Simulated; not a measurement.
# SiGe3O8: the band gap up the ladder of functionals

An exercise on one series of results from a longer session: the logs are not shown, and one member is left open.

Program: an electronic-structure code. PAW datasets, plane waves. No spin polarisation. The prototype was imposed, so other structures may be more stable.

## The cell

The cell was relaxed beforehand with r2SCAN.

Space group Pmm2 (No. 25), orthorhombic; conventional cell a = 3.468 Å, b = 5.741 Å, c = 6.195 Å, 10.28 Å³ an atom. Around Ge lie 4 O at 1.74–1.89 Å; around Ge lie 4 O at 1.75–1.86 Å; around O lie 1 Si at 1.68 Å and 1 Ge at 1.74 Å; around O lie 2 Ge at 1.76 Å; around O lie 2 Ge at 1.89 Å.

Coordinates:

Space group Pmm2 (No. 25). a = 3.468 Å, b = 5.741 Å, c = 6.195 Å, α = 90.00°, β = 90.00°, γ = 90.00°
| atom | site | symmetry | x | y | z |
| --- | --- | --- | --- | --- | --- |
| Ge | 1c | mm2 | 0.5000 | 0.0000 | 0.5453 |
| Ge | 2g | m.. | 0.0000 | 0.7469 | 0.9336 |
| O | 2h | m.. | 0.5000 | 0.7300 | 0.4159 |
| O | 1a | mm2 | 0.0000 | 0.0000 | 0.0944 |
| O | 1a | mm2 | 0.0000 | 0.0000 | 0.6667 |
| O | 2h | m.. | 0.5000 | 0.7349 | 0.8248 |
| Si | 1d | mm2 | 0.5000 | 0.5000 | 0.5830 |
| O | 1b | mm2 | 0.0000 | 0.5000 | 0.0991 |
| O | 1b | mm2 | 0.0000 | 0.5000 | 0.6629 |

Set-up of the first run:

Contents of input.yaml:

```yaml
crystal:
  lattice:
    - [3.4675236801, 0.0, 0.0]
    - [0.0, 5.7406114217, 0.0]
    - [0.0, 0.0, 6.194672581]
  atoms:
    - { symbol: Ge, position: [0.5, 0.0, 0.5453434] }
    - { symbol: Ge, position: [0.0, 0.7468869271, -0.0663903193] }
    - { symbol: O, position: [0.5, 0.7300344174, 0.4159183367] }
    - { symbol: O, position: [0.0, 0.0, 0.0943820188] }
    - { symbol: O, position: [0.0, 0.0, 0.6666969194] }
    - { symbol: O, position: [0.5, 0.734943832, 0.8247623578] }
    - { symbol: Si, position: [0.5, 0.5, 0.5829842245] }
    - { symbol: Ge, position: [0.0, 0.2531130729, -0.0663903193] }
    - { symbol: O, position: [0.5, 0.2699655826, 0.4159183367] }
    - { symbol: O, position: [0.0, 0.5, 0.0991483993] }
    - { symbol: O, position: [0.0, 0.5, 0.6628642877] }
    - { symbol: O, position: [0.5, 0.265056168, 0.8247623578] }
kpoints:
  mp_grid: { grid: [8, 4, 4] }
  band_path:
    path:
      - [[0.0, 0.0, 0.0], [0.5, -5.013917055849e-33, -4.062759036234e-17], [0.5, 0.5, -4.062759036234e-17], [-2.301894339083e-49, 0.5, -2.868191836583e-33], [0.0, 0.0, 0.0], [-7.298088336814e-34, -2.206906435279e-49, 0.5], [0.5, -5.013917055849e-33, 0.5], [0.5, 0.5, 0.5], [-7.298088336814e-34, 0.5, 0.5], [-7.298088336814e-34, -2.206906435279e-49, 0.5]]
      - [[0.5, -5.013917055849e-33, -4.062759036234e-17], [0.5, -5.013917055849e-33, 0.5]]
      - [[-2.301894339083e-49, 0.5, -2.868191836583e-33], [-7.298088336814e-34, 0.5, 0.5]]
      - [[0.5, 0.5, -4.062759036234e-17], [0.5, 0.5, 0.5]]
    npoints: 10
hamiltonian:
  xc: pbe
scf:
  occupations: { method: fermi_dirac, width: 0.02 }
  n_extra_bands: 7
output:
  forces: true
  stress: true
  eigenvalues: true
```

Steps of the session up to this table: Band structure with PBE; Single point with r2SCAN; HSE06; PBE+SOC; PBE0 at the same geometry.

One table of the session follows, with a row left open; its other results are not shown here.

```
  level  gap (eV)
    PBE         ?
 r2SCAN      3.66
  HSE06      4.84
PBE+SOC      3.02
   PBE0      5.58
```

Q: Estimate the row for PBE from the others.

The run gave: gap (eV): 3.03. In the column «gap (eV)» it lies between PBE+SOC (3.02) and r2SCAN (3.66).

Meshes: PBE 8×4×4, r2SCAN 8×4×4, HSE06 4×4×2, PBE+SOC 8×4×4, PBE0 4×4×2

In words: The gap runs from 3.02 eV (PBE+SOC) to 5.58 eV (PBE0). Against HSE06, PBE is short by 1.81 eV, at 63 % of it, and r2SCAN 76 %. PBE0 lies 0.74 eV above HSE06, which differs from it by screening the long-range exchange.

Limits of these values: Warnings in the runs' records: stress exchange threshold loose, stress scf threshold loose.

Time and hardware: 5 timed runs behind this (inputs of 12 atoms) took 7.8 to 68 s of wall time each (median 15 s), on one NVIDIA H100 GPU, with 2 threads of AMD EPYC 7R13 (Zen 3). Among them: r2SCAN single point, 7.8 s; PBE band structure, 8.1 s; HSE06 single point, 56 s; PBE0 single point, 68 s. Each time covers all that its run computed. The hosts were shared with other jobs. The program was a development build.
